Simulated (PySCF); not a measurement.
# CuH₆O₆ (-3): ligand-field states, part 2 of 2

PySCF 2.14.0. Atoms count from 0. Earlier steps stand in the parts before.

## 6. Ligand-field states: state-averaged CASSCF (axial bond length × 1.1) in water

Job settings and geometry (Å):

```
{"job": {"kind": "lf", "basis": {"metal": "x2c-TZVPall", "ligand": "x2c-SVPall"}, "nevpt": true, "solvent": "water", "reuse": true}, "charge": -3, "metal": "Cu", "open_shell": "d8"}
Cu     0.000000     0.000000     0.000000
O      0.000000     0.000000     2.057000
H      0.800000     0.000000     2.597000
O      0.000000     0.000000    -2.057000
H     -0.800000     0.000000    -2.597000
O      1.870000     0.000000     0.000000
H      2.410000     0.800000     0.000000
O     -1.870000     0.000000     0.000000
H     -2.410000    -0.800000     0.000000
O      0.000000     1.870000     0.000000
H      0.000000     2.410000     0.800000
O     -0.000000    -1.870000     0.000000
H     -0.000000    -2.410000    -0.800000
```

With the program's defaults for keys left out, this is: state-averaged CASSCF of the metal d shell, SC-NEVPT2 on the averaged canonical orbitals, state-interaction spin-orbit coupling.

The program printed:

```text
basis functions 162, electrons 86, active (8e, 5o)
start from the orbitals of the previous structure
stage 1: DIIS on the effective Fock matrix, level shift 0.30
cycle   1  E = -2105.5203411762  dE = -2.106e+03  max|g| = 1.161e+00
cycle   2  E = -2105.8211645691  dE = -3.008e-01  max|g| = 1.571e-01
cycle   3  E = -2105.4297212313  dE =  3.914e-01  max|g| = 3.415e-01
cycle   4  E = -2105.6351946147  dE = -2.055e-01  max|g| = 1.682e-01
cycle   5  E = -2105.1399039129  dE =  4.953e-01  max|g| = 6.247e-01
cycle   6  E = -2104.6924092436  dE =  4.475e-01  max|g| = 7.289e-01
cycle   7  E = -2104.6170554498  dE =  7.535e-02  max|g| = 8.433e-01
cycle   8  E = -2104.6415645970  dE = -2.451e-02  max|g| = 8.472e-01
cycle   9  E = -2104.6888266762  dE = -4.726e-02  max|g| = 7.920e-01
cycle  10  E = -2104.7423991606  dE = -5.357e-02  max|g| = 7.946e-01
cycle  11  E = -2104.7890991701  dE = -4.670e-02  max|g| = 8.007e-01
cycle  12  E = -2104.8541323913  dE = -6.503e-02  max|g| = 6.781e-01
cycle  13  E = -2104.9861498233  dE = -1.320e-01  max|g| = 5.683e-01
cycle  14  E = -2105.0271294054  dE = -4.098e-02  max|g| = 5.428e-01
cycle  15  E = -2105.6049703597  dE = -5.778e-01  max|g| = 1.561e-01
stage 2: quasi-Newton rotations from the point of smallest gradient
cycle  17  E = -2105.6975890481  dE = -9.262e-02  max|g| = 3.009e-01
cycle  18  E = -2105.7537956877  dE = -5.621e-02  max|g| = 8.970e-02
cycle  20  E = -2105.7824252974  dE = -2.863e-02  max|g| = 8.450e-02
cycle  21  E = -2105.8119209312  dE = -2.950e-02  max|g| = 9.643e-02
cycle  23  E = -2105.8352953220  dE = -2.337e-02  max|g| = 5.598e-02
cycle  24  E = -2105.8407648626  dE = -5.470e-03  max|g| = 1.532e-02
cycle  25  E = -2105.8429283227  dE = -2.163e-03  max|g| = 4.512e-03
cycle  26  E = -2105.8429929730  dE = -6.465e-05  max|g| = 1.327e-03
cycle  27  E = -2105.8430013444  dE = -8.371e-06  max|g| = 6.588e-04
cycle  28  E = -2105.8430021419  dE = -7.975e-07  max|g| = 3.097e-04
cycle  29  E = -2105.8430022944  dE = -1.525e-07  max|g| = 8.764e-05
cycle  30  E = -2105.8430023147  dE = -2.029e-08  max|g| = 2.746e-05
cycle  31  E = -2105.8430023163  dE = -1.632e-09  max|g| = 1.551e-05
cycle  32  E = -2105.8430023167  dE = -3.738e-10  max|g| = 4.946e-06
converged average energy = -2105.8430023167

 mult deg   label        CASSCF/cm-1   NEVPT2/cm-1
   3   1   3Ag                 0.0           0.0
   1   1   1Ag             15541.1       11559.6
   3   1   3Ag              9089.1       15876.1
   1   1   1Ag             18311.1       16117.1
   3   1   3Ag              9706.0       17652.9
   3   1   3Ag             13549.2       22461.0
   3   1   3Ag             16713.7       25786.3
   3   1   3Ag             19534.3       31701.3
   1   1   1Ag             26974.6       31783.8
   3   1   3Ag             20183.8       33012.7
   1   1   1Ag             27687.7       33480.7
   1   1   1Ag             32611.5       35770.3
   1   1   1Ag             31724.4       35877.4
   1   1   1Ag             31887.0       36785.3
   3   1   3Ag             33164.4       43223.1
   3   1   3Ag             35231.6       43864.9
   1   1   1Ag             38355.5       44674.8
   3   1   3Ag             36491.2       45981.1
   1   1   1Ag             39202.0       46622.7
   1   1   1Ag             45271.6       57306.1
   1   1   1Ag             45768.2       57779.8
   1   1   1Ag             46647.3       59621.3
   1   1   1Ag             47397.3       60536.2
   1   1   1Ag             47859.0       60722.7
   1   1   1Ag             80801.9       83817.4

spin-orbit levels / cm-1
      0.00  x1  3Ag 0.99
      5.65  x1  3Ag 1.00
      9.35  x1  3Ag 1.00
  11436.60  x1  1Ag 0.97
  15455.80  x1  3Ag 0.52 1Ag 0.46
  15829.12  x1  3Ag 0.93 3Ag 0.06
  15942.27  x1  3Ag 0.99
  16244.22  x1  1Ag 0.42 3Ag 0.38 3Ag 0.17
  17704.42  x1  3Ag 0.99
  17837.71  x1  3Ag 0.93 3Ag 0.06
  18034.54  x1  3Ag 0.81 1Ag 0.11 3Ag 0.08
  22482.46  x1  3Ag 0.99
  22494.47  x1  3Ag 0.99
  22509.22  x1  3Ag 0.97
  25842.12  x1  3Ag 0.98
  25875.86  x1  3Ag 0.98
  25882.75  x1  3Ag 0.97
  31460.89  x1  1Ag 0.57 3Ag 0.39
  31695.44  x1  3Ag 0.88 3Ag 0.05
  31759.40  x1  3Ag 0.90 3Ag 0.08
  32037.33  x1  3Ag 0.53 1Ag 0.33 3Ag 0.07
  33074.05  x1  3Ag 0.79 1Ag 0.10 3Ag 0.06
  33189.63  x1  3Ag 0.75 1Ag 0.12 1Ag 0.06
  33262.16  x1  3Ag 0.86 3Ag 0.08
  33725.12  x1  1Ag 0.68 3Ag 0.27
  35993.70  x1  1Ag 0.80 1Ag 0.11 3Ag 0.04
  36067.91  x1  1Ag 0.86 1Ag 0.11
  36819.91  x1  1Ag 0.93
  43180.02  x1  3Ag 0.82 3Ag 0.09 1Ag 0.07
  43236.59  x1  3Ag 0.90 3Ag 0.09
```

Wall time 13 s (1 thread of Arm Neoverse V1, shared host); peak memory 0.44 GiB.

Key values:

| quantity | value |
| --- | --- |
| spin-orbit constant ζ | 837 cm⁻¹ |

Powder susceptibility:

| T (K) | χT (cm³ K/mol) | μ(eff) |
| --- | --- | --- |
| 2 | 0.457 | 1.91 |
| 20 | 1.138 | 3.02 |
| 100 | 1.163 | 3.05 |
| 300 | 1.180 | 3.07 |

## 7. Ligand-field states: state-averaged CASSCF (axial bond length × 1.2) in water

The job, as its differences from that of step 6:

```diff
@@ -2,6 +2,6 @@
 Cu     0.000000     0.000000     0.000000
-O      0.000000     0.000000     2.057000
-H      0.800000     0.000000     2.597000
-O      0.000000     0.000000    -2.057000
-H     -0.800000     0.000000    -2.597000
+O      0.000000     0.000000     2.244000
+H      0.800000     0.000000     2.784000
+O      0.000000     0.000000    -2.244000
+H     -0.800000     0.000000    -2.784000
 O      1.870000     0.000000     0.000000
```

Method: state-averaged CASSCF of the metal d shell, SC-NEVPT2 on the averaged canonical orbitals, state-interaction spin-orbit coupling.

The program printed:

```text
basis functions 162, electrons 86, active (8e, 5o)
start from the orbitals of the previous structure
stage 1: DIIS on the effective Fock matrix, level shift 0.30
cycle   1  E = -2105.1793184564  dE = -2.105e+03  max|g| = 1.407e+00
cycle   2  E = -2105.6666782187  dE = -4.874e-01  max|g| = 2.126e-01
cycle   3  E = -2105.7761185195  dE = -1.094e-01  max|g| = 3.421e-01
cycle   4  E = -2105.7653841604  dE =  1.073e-02  max|g| = 1.133e-01
cycle   5  E = -2105.7485181943  dE =  1.687e-02  max|g| = 8.926e-02
cycle   6  E = -2105.7387092132  dE =  9.809e-03  max|g| = 1.005e-01
cycle   7  E = -2105.7381774758  dE =  5.317e-04  max|g| = 9.856e-02
cycle   8  E = -2105.7544032800  dE = -1.623e-02  max|g| = 8.725e-02
cycle   9  E = -2105.7860190874  dE = -3.162e-02  max|g| = 6.942e-02
cycle  10  E = -2105.8021697192  dE = -1.615e-02  max|g| = 5.725e-02
cycle  11  E = -2105.8096881522  dE = -7.518e-03  max|g| = 7.314e-02
cycle  12  E = -2105.7886556603  dE =  2.103e-02  max|g| = 6.982e-02
cycle  13  E = -2105.7499253883  dE =  3.873e-02  max|g| = 7.369e-02
cycle  14  E = -2105.6893768169  dE =  6.055e-02  max|g| = 1.548e-01
cycle  15  E = -2105.5780893872  dE =  1.113e-01  max|g| = 2.698e-01
stage 2: quasi-Newton rotations from the point of smallest gradient
cycle  17  E = -2105.8325151536  dE = -3.035e-02  max|g| = 4.142e-02
cycle  18  E = -2105.8420805509  dE = -9.565e-03  max|g| = 2.220e-02
cycle  19  E = -2105.8443675021  dE = -2.287e-03  max|g| = 7.964e-03
cycle  20  E = -2105.8444941490  dE = -1.266e-04  max|g| = 6.756e-03
cycle  21  E = -2105.8445276587  dE = -3.351e-05  max|g| = 1.627e-03
cycle  22  E = -2105.8445307997  dE = -3.141e-06  max|g| = 4.309e-04
cycle  23  E = -2105.8445312490  dE = -4.493e-07  max|g| = 2.104e-04
cycle  24  E = -2105.8445313084  dE = -5.934e-08  max|g| = 1.286e-04
cycle  25  E = -2105.8445313148  dE = -6.414e-09  max|g| = 3.508e-05
cycle  26  E = -2105.8445313156  dE = -7.626e-10  max|g| = 2.140e-05
cycle  27  E = -2105.8445313157  dE = -1.573e-10  max|g| = 9.943e-06
converged average energy = -2105.8445313157

 mult deg   label        CASSCF/cm-1   NEVPT2/cm-1
   3   1   3Ag                 0.0           0.0
   1   1   1Ag             12072.8        5324.5
   3   1   3Ag              6196.6       10920.2
   3   1   3Ag              7105.3       13819.9
   1   1   1Ag             18389.0       16170.3
   3   1   3Ag             13382.2       20191.3
   3   1   3Ag             14128.9       23418.3
   1   1   1Ag             23681.2       26336.9
   1   1   1Ag             24737.4       29194.3
   1   1   1Ag             27512.3       29713.6
   3   1   3Ag             18243.7       30419.5
   3   1   3Ag             18979.5       31935.0
   1   1   1Ag             34594.1       39024.6
   1   1   1Ag             32672.3       40169.8
   3   1   3Ag             30599.8       40196.8
   3   1   3Ag             34830.4       42647.4
   3   1   3Ag             35955.5       44539.2
   1   1   1Ag             39110.5       46097.6
   1   1   1Ag             40146.1       48815.1
   1   1   1Ag             42896.8       52780.8
   1   1   1Ag             43497.1       53765.8
   1   1   1Ag             44675.7       56274.6
   1   1   1Ag             45544.9       57725.9
   1   1   1Ag             46184.1       57912.0
   1   1   1Ag             79096.9       80834.8

spin-orbit levels / cm-1
      0.00  x1  3Ag 0.99
     10.83  x1  3Ag 0.99
     21.20  x1  3Ag 0.99
   5273.87  x1  1Ag 0.98
  10871.93  x1  3Ag 0.95
  10928.61  x1  3Ag 0.96 3Ag 0.04
  11032.36  x1  3Ag 0.99
  13781.33  x1  3Ag 0.90 1Ag 0.07
  13900.13  x1  3Ag 0.99
  14036.56  x1  3Ag 0.96 3Ag 0.04
  16406.88  x1  1Ag 0.90 3Ag 0.07
  20304.06  x1  3Ag 0.99
  20314.00  x1  3Ag 0.99
  20351.66  x1  3Ag 0.97
  23439.39  x1  3Ag 0.97
  23440.86  x1  3Ag 0.98
  23446.26  x1  3Ag 0.99
  26341.40  x1  1Ag 0.97
  29104.25  x1  1Ag 0.92 3Ag 0.04
  29656.34  x1  1Ag 0.83 3Ag 0.13 3Ag 0.03
  30486.49  x1  3Ag 0.94 3Ag 0.03
  30735.33  x1  3Ag 0.83 1Ag 0.14
  30784.56  x1  3Ag 0.92 1Ag 0.04
  32081.25  x1  3Ag 0.95 3Ag 0.04
  32229.66  x1  3Ag 0.95
  32262.56  x1  3Ag 0.94
  39168.50  x1  1Ag 0.92 3Ag 0.04
  39778.69  x1  1Ag 0.82 3Ag 0.11 3Ag 0.04
  40287.85  x1  3Ag 0.96
  40338.98  x1  3Ag 0.95
```

It took 12 s on 1 thread of Arm Neoverse V1, shared host; peak memory 0.46 GiB.

Key values:

| quantity | value |
| --- | --- |
| spin-orbit constant ζ | 837 cm⁻¹ |

Powder susceptibility:

| T (K) | χT (cm³ K/mol) | μ(eff) |
| --- | --- | --- |
| 2 | 0.241 | 1.39 |
| 20 | 1.107 | 2.98 |
| 100 | 1.202 | 3.10 |
| 300 | 1.224 | 3.13 |

## 8. The runs side by side

From the NEVPT2 states (cm⁻¹; the spread is that of the fitted one-electron ligand-field levels):

| step | setting | ground state | next state | orbital spread | Racah B | ζ | μ(eff), 300 K |
| --- | --- | --- | --- | --- | --- | --- | --- |
| 2 | as given | 3Ag | 1Eg at 15857 | 17904 | 1427 | 835 | 3.04 |
| 3 | axial bond length × 0.9 | 3Ag | 1Ag at 9396 | 27615 | 1440 | 827 | 3.02 |
| 4 | axial bond length × 0.95 | 3Ag | 1Ag at 14045 | 22162 | 1445 | 832 | 3.02 |
| 5 | axial bond length × 1.05 | 3Ag | 1Ag at 14455 | 19297 | 1402 | 837 | 3.05 |
| 6 | axial bond length × 1.1 | 3Ag | 1Ag at 11560 | 20636 | 1378 | 837 | 3.07 |
| 7 | axial bond length × 1.2 | 3Ag | 1Ag at 5324 | 22991 | 1351 | 837 | 3.13 |

## 9. Results

What follows sums up all 2 parts.

```
                                                                 quantity       value
           spin-orbit constant ζ (step 2, state-averaged CASSCF in water)    835 cm⁻¹
        ground multiplicity, μ(eff) at 300 K (step 2, 6 donors at 1.87 Å)  3, 3.04 μB
ground multiplicity, μ(eff) at 300 K (step 3, 6 donors at 1.68 to 1.87 Å)  3, 3.02 μB
ground multiplicity, μ(eff) at 300 K (step 4, 6 donors at 1.78 to 1.87 Å)  3, 3.02 μB
ground multiplicity, μ(eff) at 300 K (step 5, 6 donors at 1.87 to 1.96 Å)  3, 3.05 μB
ground multiplicity, μ(eff) at 300 K (step 6, 6 donors at 1.87 to 2.06 Å)  3, 3.07 μB
ground multiplicity, μ(eff) at 300 K (step 7, 6 donors at 1.87 to 2.24 Å)  3, 3.13 μB
```

In words: In step 2, χT goes from 0.86 at 2 K to 1.15 cm³ K/mol at 300 K, as higher levels fill or mix in. The spread of the ligand-field levels runs from 17904 cm⁻¹ (as given) to 27615 cm⁻¹ (axial bond length × 0.9); μ(eff) at 300 K: 3.02 to 3.13 μB. The bonding is strongly covalent, and an active space of the metal's shell alone is small for it, so these values are rough.
